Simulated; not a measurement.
# AlB3Sb4: what a guessed cell relaxes into

The task: take a trial cell of AlB3Sb4 to zero force and stress.

Program: an electronic-structure code. Level of theory: DFT PBE, scalar-relativistic, plane waves, PAW. These are calculated values, not measurements.

1 further run of the same task is left out (it didn't finish).

## (1) Starting point

Symmetry: P-43m, No. 215, cubic system. Conventional cell: a = 5.419 Å, b = 5.419 Å, c = 5.419 Å, α = 90.00°, β = 90.00°, γ = 90.00°. Around Al (site symmetry -43m) lie 4 Sb at 2.35 Å. B (site symmetry -42m) is surrounded by 4 Sb at 2.35 Å. Sb (site symmetry 3m) has 1 Al at 2.35 Å and 3 B at 2.35 Å as nearest neighbours.

As a file:

```cif
data_structure
_symmetry_space_group_name_H-M 'P 1'
_symmetry_Int_Tables_number 1
_cell_length_a 5.4193
_cell_length_b 5.4193
_cell_length_c 5.4193
_cell_angle_alpha 90.000
_cell_angle_beta 90.000
_cell_angle_gamma 90.000
_cell_volume 159.16
loop_
_atom_site_label
_atom_site_type_symbol
_atom_site_fract_x
_atom_site_fract_y
_atom_site_fract_z
_atom_site_occupancy
Al1 Al 0.50000 0.50000 0.50000 1
B1 B 0.00000 0.50000 0.00000 1
B2 B 0.00000 0.00000 0.50000 1
B3 B 0.50000 0.00000 0.00000 1
Sb1 Sb 0.25000 0.75000 0.75000 1
Sb2 Sb 0.25000 0.25000 0.25000 1
Sb3 Sb 0.75000 0.75000 0.25000 1
Sb4 Sb 0.75000 0.25000 0.75000 1
```

The start is an ordering of an alloy on its end members' structure types: elements ordered on the sites of the AlSb type, B/Al on Al (P-43m, No. 215).

## (2) The guess as it stands, on a coarse mesh

File input.yaml:

```yaml
crystal:
  lattice:
    - [5.41927232, 0.0, 0.0]
    - [0.0, 5.41927232, 0.0]
    - [0.0, 0.0, 5.41927232]
  atoms:
    - { symbol: Al, position: [0.5, 0.5, 0.5] }
    - { symbol: B, position: [0.0, 0.5, 0.0] }
    - { symbol: B, position: [0.0, 0.0, 0.5] }
    - { symbol: B, position: [0.5, 0.0, 0.0] }
    - { symbol: Sb, position: [0.25, 0.75, 0.75] }
    - { symbol: Sb, position: [0.25, 0.25, 0.25] }
    - { symbol: Sb, position: [0.75, 0.75, 0.25] }
    - { symbol: Sb, position: [0.75, 0.25, 0.75] }
basis:
  ecutwfc: 420
kpoints:
  mp_grid: { grid: [4, 4, 4] }
hamiltonian:
  xc: pbe
scf:
  occupations: { method: gaussian, width: 0.1 }
  lower_state_search: "off"
output:
  forces: true
  stress: true
  eigenvalues: true
```

The run is started by

```sh
> dft run input.yaml --threads 1 --pin off --max-ram 2560MiB --backend cpu --events-out ev --progress --plain --runs-dir out
```

Standard output, shortened:

```text
[...]
SCF converged after 7 iterations
Free energy (F): -26938.623154 eV
[...]
E sigma→0 (E₀):  -26938.623070 eV
Entropy (-TS):   -0.000170 eV (-0.021 meV/atom)
Fermi energy:    9.843975 eV
[...]
--- Forces (eV/Å), atoms counted from 1 ---
  atom   1  Al     0.00000000    -0.00000000     0.00000000
  atom   2  B      0.00000000    -0.00000000    -0.00000000
  atom   3  B      0.00000000     0.00000000     0.00000000
  atom   4  B      0.00000000    -0.00000000     0.00000000
  atom   5  Sb    -2.27783538     2.27783538     2.27783538
  atom   6  Sb    -2.27783538    -2.27783538    -2.27783538
  atom   7  Sb     2.27783538     2.27783538    -2.27783538
  atom   8  Sb     2.27783538    -2.27783538     2.27783538
[...]
--- Stress (GPa, compression-positive) ---
        8.065207      -0.000000       0.000000
       -0.000000       8.065207      -0.000000
        0.000000      -0.000000       8.065207
  P = ⅓ Tr σ = 8.0652 GPa (80.652 kbar)
--- Band table (eV; the first three rows and the last of 10) ---
[...]
```

It took 12 s on 1 thread of Intel Xeon at 2.50GHz (Skylake/Cascade Lake), shared host; peak memory 0.39 GiB.

Read-out: pressure 8.1 GPa, largest force 3.95 eV/Å, gap on this mesh 0.36 eV. A cheap, loose relaxation comes first.

## (3) Coarse relaxation

input.yaml, as its differences from that of step 2:

```diff
@@ -27 +27,6 @@
   eigenvalues: true
+relax:
+  adjacent_minimum: "off"
+  f_tol: 0.04
+  max_steps: 70
+  cell: { stress_tol: 0.4 }
```

The run is started by

```sh
> dft run input.yaml --threads 1 --pin off --max-ram 2560MiB --backend cpu --events-out ev --progress --plain --runs-dir out
```

Standard output:

```text
Warning: RAYON_NUM_THREADS=1 ignored (pool sized by the plan → 1); use --threads N
Engine: dft, x86_64-unknown-linux-gnu
Pseudopotentials: kind: paw
Pseudopotential: Al, paw, valence charge 3, recommended cutoff 420 eV (normal), Al.paw
Pseudopotential: B, paw, valence charge 3, recommended cutoff 420 eV (normal), B.paw
Pseudopotential: Sb, paw, valence charge 15, recommended cutoff 420 eV (normal), Sb.paw
Functional definition: PBE
  parameter kappa = 0.804
  parameter beta = 0.06672455060314922
  exchange = pbe_x(kappa = kappa, mu = beta*pi^2/3)
  correlation = pbe_c(beta = beta)
Crystal: 8 atoms, lattice volume = 159.156 Å³
Basis set: ecut = 420 eV, 3119 PW (Γ), exchange–correlation on 80×80×80 points (8 copies of the dense FFT grid, shifted against one another)
Bands: 44, of which v1, the nominal top of the filled ones, is band 36 counted from 1 (35 counted from 0)
Symmetry: 24 space group operations
Space group: P-43m (ITA 215), of the structure as read, at distance tolerance 5.4e-5 Å
k-points: 10 of 64 (time reversal used)
Non-local potential: Al, projectors of the file, l = 0: 2, l = 1: 2, l = 2: 1
Non-local potential: B, projectors of the file, l = 0: 2, l = 1: 2, l = 2: 1
Non-local potential: Sb, projectors of the file, l = 0: 2, l = 1: 2, l = 2: 2, l = 3: 2
PAW form: soft (Blöchl's): semilocal exchange-correlation on the pseudo side does not see the compensation charge
PAW one-centre angular grid: Al, 110 points (default); XC on 64 Gauss nodes
PAW one-centre angular grid: B, 110 points (default); XC on 64 Gauss nodes
PAW one-centre angular grid: Sb, 590 points (default); XC on 64 Gauss nodes
Initial density: superposition of atomic densities (neutral atoms: chi_scale 0, normalization atom), corrected by the library's trained network
Initial wavefunctions: pseudopotential atomic-orbital guess
Functional: x = pbe(κ = 0.804, μ = 0.2195149727645171), c = pbe(β = 0.06672455060314922)
SCF iter   1: F=—  HF=-26938.626480 eV  |F-HF|=—  |Δ(HF+E_count)|=         —  Δρ=2.37e-3  dr2=1.31e-2  ethr=1.77e-3  ⟨swp⟩=6.6  Hψ=1821  notcnv=0
preconditioner: auto → Resta (q_TF=auto, 2.390 Å⁻¹)  ε∞=4.9  [insulator: Δε(μ)=0.336 eV  Ē_g=8.447 eV  σ=0.100 eV  W_gap=0.98  n_scr=32 (ndim 8)  ℏωp=16.7 eV  f_vac=0.006  D(μ)=0.05/eV (n_scr^D=0)  ε∞_Penn≈4.9]
SCF iter   2: F=—  HF=-26938.623059 eV  |F-HF|=—  |Δ(HF+E_count)|=   3.42e-3  Δρ=1.31e-3  dr2=4.62e-3  ethr=1.82e-5  ⟨swp⟩=2.1  Hψ=879  notcnv=0
SCF iter   3: F=—  HF=-26938.622811 eV  |F-HF|=—  |Δ(HF+E_count)|=   2.49e-4  Δρ=5.24e-4  dr2=7.76e-4  ethr=6.41e-6  ⟨swp⟩=2.6  Hψ=703  notcnv=0
SCF iter   4: F=—  HF=-26938.623018 eV  |F-HF|=—  |Δ(HF+E_count)|=   2.07e-4  Δρ=2.01e-4  dr2=8.27e-5  ethr=1.08e-6  ⟨swp⟩=2.0  Hψ=574  notcnv=0
SCF iter   5: F=—  HF=-26938.623148 eV  |F-HF|=—  |Δ(HF+E_count)|=   1.30e-4  Δρ=4.50e-5  dr2=5.23e-6  ethr=1.15e-7  ⟨swp⟩=3.0  Hψ=807  notcnv=0
SCF iter   6: F=—  HF=-26938.623155 eV  |F-HF|=—  |Δ(HF+E_count)|=   6.80e-6  Δρ=1.91e-5  dr2=6.41e-7  ethr=7.27e-9  ⟨swp⟩=3.0  Hψ=774  notcnv=0
SCF iter   7: F=-26938.623154 eV  HF=-26938.623155 eV  |F-HF|=3.04e-8  |Δ(HF+E_count)|=   1.22e-7  Δρ=6.33e-6  dr2=4.76e-8  ethr=1.39e-10  ⟨swp⟩=10.1  Hψ=2059  notcnv=0
SCF 1 converged in 7 iterations: F = -26938.623154 eV  dr2 = 4.76e-8
relax step   1: F+E_penalty+E_count = -26938.62315449 eV  Δ(F+E_penalty+E_count) = +0.000e0 eV  max|allowed force component| = 2.278e0 eV/Å  Δτ_max = 0.0000 Å  P = +8.065 GPa  Ω = 159.156 Å³  (7 SCF iters, dr2 threshold 1.00e-7 eV, accepted)
Crystal: 8 atoms, lattice volume = 164.288 Å³
Basis set: ecut = 420 eV, 3191 PW (Γ), exchange–correlation on 80×80×80 points (8 copies of the dense FFT grid, shifted against one another)
Initial density: handed on by an earlier stage of this run
Initial wavefunctions: those handed on with the density
iter 1 solved again at ethr=1.58e-4 eV; its pass at ethr=3.10e-3 eV (dr2=1.14e-1 eV) is discarded
SCF iter   1: F=—  HF=-26939.833779 eV  |F-HF|=—  |Δ(HF+E_count)|=         —  Δρ=1.20e-2  dr2=1.17e-1  ethr=1.58e-4  ⟨swp⟩=1.8  Hψ=2379  notcnv=0
preconditioner: auto → Resta (q_TF=auto, 2.378 Å⁻¹)  ε∞=4.9  [insulator: Δε(μ)=0.353 eV  Ē_g=8.329 eV  σ=0.100 eV  W_gap=0.67  n_scr=32 (ndim 8)  ℏωp=16.4 eV  f_vac=0.006  D(μ)=0.48/eV (n_scr^D=0)  ε∞_Penn≈4.9]
SCF iter   2: F=—  HF=-26939.813318 eV  |F-HF|=—  |Δ(HF+E_count)|=   2.05e-2  Δρ=6.26e-3  dr2=4.01e-2  ethr=1.58e-4  ⟨swp⟩=1.2  Hψ=442  notcnv=0
SCF iter   3: F=—  HF=-26939.810572 eV  |F-HF|=—  |Δ(HF+E_count)|=   2.75e-3  Δρ=8.85e-4  dr2=1.54e-3  ethr=5.57e-5  ⟨swp⟩=2.0  Hψ=556  notcnv=0
SCF iter   4: F=—  HF=-26939.811164 eV  |F-HF|=—  |Δ(HF+E_count)|=   5.92e-4  Δρ=3.01e-4  dr2=1.88e-4  ethr=2.14e-6  ⟨swp⟩=2.4  Hψ=705  notcnv=0
SCF iter   5: F=—  HF=-26939.811362 eV  |F-HF|=—  |Δ(HF+E_count)|=   1.98e-4  Δρ=7.71e-5  dr2=1.51e-5  ethr=2.61e-7  ⟨swp⟩=2.0  Hψ=601  notcnv=0
SCF iter   6: F=—  HF=-26939.811369 eV  |F-HF|=—  |Δ(HF+E_count)|=   6.88e-6  Δρ=2.20e-5  dr2=1.06e-6  ethr=2.09e-8  ⟨swp⟩=2.0  Hψ=600  notcnv=0
SCF iter   7: F=-26939.811370 eV  HF=-26939.811370 eV  |F-HF|=5.99e-8  |Δ(HF+E_count)|=   7.60e-7  Δρ=6.12e-6  dr2=8.00e-8  ethr=1.11e-9  ⟨swp⟩=7.2  Hψ=1849  notcnv=0
SCF 2 converged in 7 iterations: F = -26939.811370 eV  dr2 = 8.00e-8
relax step   2: F+E_penalty+E_count = -26939.81136961 eV  Δ(F+E_penalty+E_count) = -1.188e0 eV  max|allowed force component| = 5.761e-1 eV/Å  Δτ_max = 0.1950 Å  P = +2.490 GPa  Ω = 164.288 Å³  energy of the carried Pulay correction = -2.359e-3 eV  (7 SCF iters, dr2 threshold 8.00e-7 eV, accepted)
Crystal: 8 atoms, lattice volume = 166.985 Å³
Basis set: ecut = 420 eV, 3239 PW (Γ), exchange–correlation on 80×80×80 points (8 copies of the dense FFT grid, shifted against one another)
iter 1 solved again at ethr=2.09e-5 eV; its pass at ethr=3.10e-3 eV (dr2=1.51e-2 eV) is discarded
SCF iter   1: F=—  HF=-26939.935467 eV  |F-HF|=—  |Δ(HF+E_count)|=         —  Δρ=3.04e-3  dr2=1.55e-2  ethr=2.09e-5  ⟨swp⟩=1.7  Hψ=2172  notcnv=0
preconditioner: auto → Resta (q_TF=auto, 2.371 Å⁻¹)  ε∞=4.9  [insulator: Δε(μ)=0.516 eV  Ē_g=8.258 eV  σ=0.100 eV  W_gap=0.67  n_scr=32 (ndim 8)  ℏωp=16.3 eV  f_vac=0.005  D(μ)=0.48/eV (n_scr^D=0)  ε∞_Penn≈4.9]
SCF iter   2: F=—  HF=-26939.932025 eV  |F-HF|=—  |Δ(HF+E_count)|=   3.44e-3  Δρ=1.43e-3  dr2=3.20e-3  ethr=2.09e-5  ⟨swp⟩=2.0  Hψ=520  notcnv=0
SCF iter   3: F=—  HF=-26939.931554 eV  |F-HF|=—  |Δ(HF+E_count)|=   4.71e-4  Δρ=3.69e-4  dr2=2.90e-4  ethr=4.44e-6  ⟨swp⟩=2.0  Hψ=562  notcnv=0
SCF iter   4: F=—  HF=-26939.931647 eV  |F-HF|=—  |Δ(HF+E_count)|=   9.24e-5  Δρ=7.68e-5  dr2=1.14e-5  ethr=4.03e-7  ⟨swp⟩=2.0  Hψ=601  notcnv=0
SCF iter   5: F=-26939.931660 eV  HF=-26939.931659 eV  |F-HF|=6.88e-7  |Δ(HF+E_count)|=   1.27e-5  Δρ=2.10e-5  dr2=7.53e-7  ethr=1.11e-9  ⟨swp⟩=5.4  Hψ=2180  notcnv=0
SCF 3 converged in 5 iterations: F = -26939.931660 eV  dr2 = 7.53e-7
relax step   3: F+E_penalty+E_count = -26939.93166009 eV  Δ(F+E_penalty+E_count) = -1.203e-1 eV  max|allowed force component| = 6.932e-2 eV/Å  Δτ_max = 0.0402 Å  P = +1.187 GPa  Ω = 166.985 Å³  energy of the carried Pulay correction = -3.569e-3 eV  (5 SCF iters, dr2 threshold 8.00e-7 eV, accepted)
Crystal: 8 atoms, lattice volume = 168.744 Å³
Basis set: ecut = 420 eV, 3287 PW (Γ), exchange–correlation on 80×80×80 points (8 copies of the dense FFT grid, shifted against one another)
iter 1 solved again at ethr=4.50e-6 eV; its pass at ethr=3.10e-3 eV (dr2=3.24e-3 eV) is discarded
SCF iter   1: F=—  HF=-26939.941736 eV  |F-HF|=—  |Δ(HF+E_count)|=         —  Δρ=1.19e-3  dr2=3.96e-3  ethr=4.50e-6  ⟨swp⟩=2.2  Hψ=2064  notcnv=0
preconditioner: auto → Resta (q_TF=auto, 2.367 Å⁻¹)  ε∞=4.9  [insulator: Δε(μ)=0.556 eV  Ē_g=8.208 eV  σ=0.100 eV  W_gap=0.67  n_scr=32 (ndim 8)  ℏωp=16.2 eV  f_vac=0.005  D(μ)=0.50/eV (n_scr^D=0)  ε∞_Penn≈4.9]
SCF iter   2: F=—  HF=-26939.940752 eV  |F-HF|=—  |Δ(HF+E_count)|=   9.84e-4  Δρ=4.32e-4  dr2=4.93e-4  ethr=4.50e-6  ⟨swp⟩=2.0  Hψ=563  notcnv=0
SCF iter   3: F=—  HF=-26939.940719 eV  |F-HF|=—  |Δ(HF+E_count)|=   3.27e-5  Δρ=1.50e-4  dr2=6.31e-5  ethr=6.85e-7  ⟨swp⟩=2.0  Hψ=568  notcnv=0
SCF iter   4: F=—  HF=-26939.940734 eV  |F-HF|=—  |Δ(HF+E_count)|=   1.42e-5  Δρ=3.14e-5  dr2=2.50e-6  ethr=8.76e-8  ⟨swp⟩=2.0  Hψ=601  notcnv=0
SCF iter   5: F=-26939.940737 eV  HF=-26939.940737 eV  |F-HF|=2.41e-7  |Δ(HF+E_count)|=   3.01e-6  Δρ=9.34e-6  dr2=1.41e-7  ethr=1.11e-9  ⟨swp⟩=7.6  Hψ=2022  notcnv=0
SCF 4 converged in 5 iterations: F = -26939.940737 eV  dr2 = 1.41e-7
relax step   4: F+E_penalty+E_count = -26939.94073693 eV  Δ(F+E_penalty+E_count) = -9.077e-3 eV  max|allowed force component| = 1.468e-2 eV/Å  Δτ_max = 0.0073 Å  P = +0.364 GPa  Ω = 168.744 Å³  energy of the carried Pulay correction = -4.347e-3 eV  (5 SCF iters, dr2 threshold 8.00e-7 eV, accepted)
Initial wavefunctions: pseudopotential atomic-orbital guess (no wavefunctions were taken with the density)
iter 1 solved again at ethr=7.39e-7 eV; its pass at ethr=3.10e-3 eV (dr2=5.32e-4 eV) is discarded
SCF iter   1: F=—  HF=-26939.945729 eV  |F-HF|=—  |Δ(HF+E_count)|=         —  Δρ=7.89e-5  dr2=1.43e-6  ethr=7.39e-7  ⟨swp⟩=3.0  Hψ=2803  notcnv=0
preconditioner: auto → Resta (q_TF=auto, 2.367 Å⁻¹)  ε∞=4.9  [insulator: Δε(μ)=0.562 eV  Ē_g=8.207 eV  σ=0.100 eV  W_gap=0.68  n_scr=32 (ndim 8)  ℏωp=16.2 eV  f_vac=0.004  D(μ)=0.51/eV (n_scr^D=0)  ε∞_Penn≈4.9]
SCF iter   2: F=—  HF=-26939.945785 eV  |F-HF|=—  |Δ(HF+E_count)|=   5.56e-5  Δρ=4.16e-5  dr2=3.71e-7  ethr=1.99e-9  ⟨swp⟩=2.8  Hψ=862  notcnv=0
SCF iter   3: F=—  HF=-26939.945789 eV  |F-HF|=—  |Δ(HF+E_count)|=   4.08e-6  Δρ=5.21e-6  dr2=2.04e-8  ethr=5.15e-10  ⟨swp⟩=2.0  Hψ=601  notcnv=0
SCF iter   4: F=-26939.945789 eV  HF=-26939.945789 eV  |F-HF|=5.18e-9  |Δ(HF+E_count)|=   6.50e-8  Δρ=1.16e-6  dr2=4.00e-9  ethr=7.11e-12  ⟨swp⟩=7.0  Hψ=1759  notcnv=0
SCF 5 converged in 4 iterations: F = -26939.945789 eV  dr2 = 4.00e-9
relax step   5: F+E_penalty+E_count = -26939.94578900 eV  Δ(F+E_penalty+E_count) = -5.052e-3 eV  max|allowed force component| = 1.472e-2 eV/Å  Δτ_max = 0.0000 Å  P = +0.383 GPa  Ω = 168.744 Å³  stress off target by 3.83e-1 GPa  SCF on the basis re-selected at this cell (its energy is not comparable with the rows above)  (4 SCF iters)
basis re-selected at this cell: Δ(F+E_penalty+E_count) = -5.052e-3 eV, ΔP = +0.018 GPa vs the last step (what re-selecting the basis moved, of the pressure what is left beyond the Pulay correction that the steps carried, after the strain that the cell walked since its last selection, with what the two solves' SCF thresholds leave and, on support functions, any second-order correction that the steps lacked; it is no measure of the basis error at this ecutwfc). This SCF's stress stands 3.83e-1 GPa from its target on what of the cell is left free (relax.cell.stress_tol is 4.00e-1 GPa) and its largest allowed force component is 1.47e-2 eV/Å (relax.f_tol is 4.00e-2 eV/Å): within both
SCF converged after 4 iterations
Free energy (F): -26939.945789 eV
Harris-Foulkes:  -26939.945789 eV  (|F-HF|=5.18e-9)
Internal energy: -26939.943258 eV  (E = F + TS)
E sigma→0 (E₀):  -26939.944524 eV
Entropy (-TS):   -0.002531 eV (-0.316 meV/atom)
Fermi energy:    9.096767 eV
--- Per-component energies (eV) ---
  E_band       = -690.185740
  E_kinetic    = 986.861525
  E_local      = -6940.243534  (includes V_loc(G=0)·N_el)
  E_nonlocal   = 1503.997130
  E_hartree    = 3144.710767
  E_xc         = -685.044861
  E_vxc        = -522.523421  (∫ρ·V_xc dr)
  E_paw        = -19014.969351  (= ΣΔE_a)
  E_vpaw       = -2007.700199  (= ΣTr[D̂ρ^β])
  E_aug_tail   = -0.000015  (compensation charges beyond the density's cutoff)
  E_ewald      = -5935.254920
  E_smearing   = -0.002531  (= −TS)
  E_closure    = 0.000000  (closes the sum)
  Σ components = -26939.945789   (vs F -26939.945789, Δ=0.00e0)
--- Forces (eV/Å), atoms counted from 1 ---
  atom   1  Al     0.00000000    -0.00000000     0.00000000
  atom   2  B      0.00000000    -0.00000000     0.00000000
  atom   3  B      0.00000000    -0.00000000     0.00000000
  atom   4  B      0.00000000    -0.00000000     0.00000000
  atom   5  Sb    -0.01471840     0.01471840     0.01471840
  atom   6  Sb    -0.01471840    -0.01471840    -0.01471840
  atom   7  Sb     0.01471840     0.01471840    -0.01471840
  atom   8  Sb     0.01471840    -0.01471840     0.01471840
  max |Σ_I F_I| component: 1.41e-16 eV/Å
--- Stress (GPa, compression-positive) ---
        0.382819       0.000000      -0.000000
        0.000000       0.382819       0.000000
       -0.000000       0.000000       0.382819
  P = ⅓ Tr σ = 0.3828 GPa (3.828 kbar)
--- Band table (eV; the first three rows and the last of 10) ---
  k-point 0: bands = ["-20.0883", "-20.0878", "-20.0878", "-20.0780", "-20.0780", "-20.0780", "-20.0576", "-20.0576", "-20.0576", "-20.0531", "-20.0531", "-20.0531", "-20.0528", "-20.0528", "-20.0528", "-20.0470", "-20.0470", "-20.0353", "-20.0353", "-20.0353", "-3.7703", "-0.4372", "-0.4372", "-0.4372", "1.2021", "1.2021", "2.4231", "5.6383", "5.6383", "5.6383", "5.7351", "5.7351", "5.7351", "8.9636", "9.0644", "9.0644", "9.0644", "9.8321", "9.8321", "10.0793", "10.0793", "10.0793", "11.6245", "11.6245"]
  k-point 1: bands = ["-20.0869", "-20.0840", "-20.0840", "-20.0788", "-20.0749", "-20.0749", "-20.0611", "-20.0588", "-20.0588", "-20.0566", "-20.0546", "-20.0546", "-20.0533", "-20.0518", "-20.0518", "-20.0475", "-20.0458", "-20.0367", "-20.0367", "-20.0365", "-3.5146", "-1.4570", "-0.3956", "-0.3956", "1.2956", "1.9524", "3.2130", "5.0277", "5.1586", "5.2190", "5.2190", "5.9952", "5.9952", "7.5422", "8.2176", "8.2176", "9.6264", "10.1657", "10.7441", "10.9048", "11.1731", "11.1731", "11.2985", "12.7225"]
  k-point 2: bands = ["-20.0853", "-20.0815", "-20.0787", "-20.0738", "-20.0704", "-20.0696", "-20.0696", "-20.0637", "-20.0637", "-20.0620", "-20.0545", "-20.0545", "-20.0519", "-20.0507", "-20.0507", "-20.0488", "-20.0444", "-20.0383", "-20.0383", "-20.0380", "-2.9500", "-2.4554", "-0.3522", "-0.3522", "1.4009", "2.3364", "4.2836", "4.7544", "4.8869", "4.8869", "5.1463", "5.5434", "6.4367", "6.4367", "7.3857", "7.3857", "10.0271", "10.0909", "11.3954", "12.2085", "12.7058", "13.0244", "13.0244", "13.5978"]
  k-point 9: bands = ["-20.0757", "-20.0745", "-20.0745", "-20.0745", "-20.0701", "-20.0701", "-20.0701", "-20.0697", "-20.0697", "-20.0685", "-20.0685", "-20.0685", "-20.0446", "-20.0446", "-20.0445", "-20.0445", "-20.0445", "-20.0369", "-20.0369", "-20.0369", "-1.6517", "-1.6517", "-1.6517", "-1.4450", "1.7324", "1.7324", "1.7324", "2.1514", "6.8056", "6.8056", "7.3515", "7.3515", "7.3515", "8.0686", "8.0686", "8.0686", "9.7433", "9.7433", "9.7433", "11.5571", "12.6309", "12.6309", "12.6309", "12.7142"]
--- Relaxed structure (4 steps of the walk, 4 accepted, 1 SCFs on fresh bases) ---
  F+E_penalty+E_count = -26939.94578900 eV   max|allowed force component| = 1.472e-2 eV/Å   (the final SCF, on the basis selected at the relaxed cell)
  cell:  # Å, volume = 168.7439 Å³
    - [5.525980366230121, 2.4876595115001794e-34, 1.925929944387236e-33]
    - [6.339519400274652e-34, 5.525980366230121, -7.832115107174759e-33]
    - [2.1827206036388678e-33, -8.859277744181285e-33, 5.525980366230121]
  atoms:
    - { symbol: Al, position: [0.5, 0.5, 0.5] }
    - { symbol: B, position: [-3.2010265835410277e-19, 0.5, 2.2007057761844574e-19] }
    - { symbol: B, position: [-3.201026583541027e-19, -8.00256645885256e-20, 0.5] }
    - { symbol: B, position: [0.5, -8.002566458852554e-20, 2.200705776184458e-19] }
    - { symbol: Sb, position: [0.23428165799426504, 0.7657183420057352, 0.7657183420057352] }
    - { symbol: Sb, position: [0.23428165799426504, 0.23428165799426504, 0.23428165799426504] }
    - { symbol: Sb, position: [0.7657183420057352, 0.7657183420057352, 0.23428165799426504] }
    - { symbol: Sb, position: [0.7657183420057352, 0.23428165799426504, 0.7657183420057352] }
```

Wall time 66 s (1 thread of Intel Xeon at 2.50GHz (Skylake/Cascade Lake), shared host); peak memory 0.42 GiB.

The steps of the relaxation:

| step | E - E(step 1) (eV/cell) | largest force component (eV/Å) | pressure (GPa) | volume (Å³) |
| --- | --- | --- | --- | --- |
| 1 | 0.0000 | 2.2778 | 8.07 | 159.16 |
| 2 | -1.1882 | 0.5761 | 2.49 | 164.29 |
| 3 | -1.3085 | 0.0693 | 1.19 | 166.98 |
| 4 | -1.3176 | 0.0147 | 0.36 | 168.74 |
| 5 | -1.3226 | 0.0147 | 0.38 | 168.74 |

Step 1 is the start. Step 5 repeats the geometry before it on a plane-wave basis chosen anew for that cell, so its energy need not be comparable with the rows above.

|  | before | after | change |
| --- | --- | --- | --- |
| a (Å) | 5.419 | 5.526 | +2.0 % |
| b (Å) | 5.419 | 5.526 | +2.0 % |
| c (Å) | 5.419 | 5.526 | +2.0 % |
| volume (Å³/atom) | 19.89 | 21.09 | +6.0 % |
| shortest distance (Å) | 2.347 | 2.347 | 0.0 % |
| space group (0.01 Å) | P-43m | P-43m | same |

The run keeps the 24 symmetry operations of the start, so it could not have lowered the symmetry.

(Part 1 of 2 ends here.)
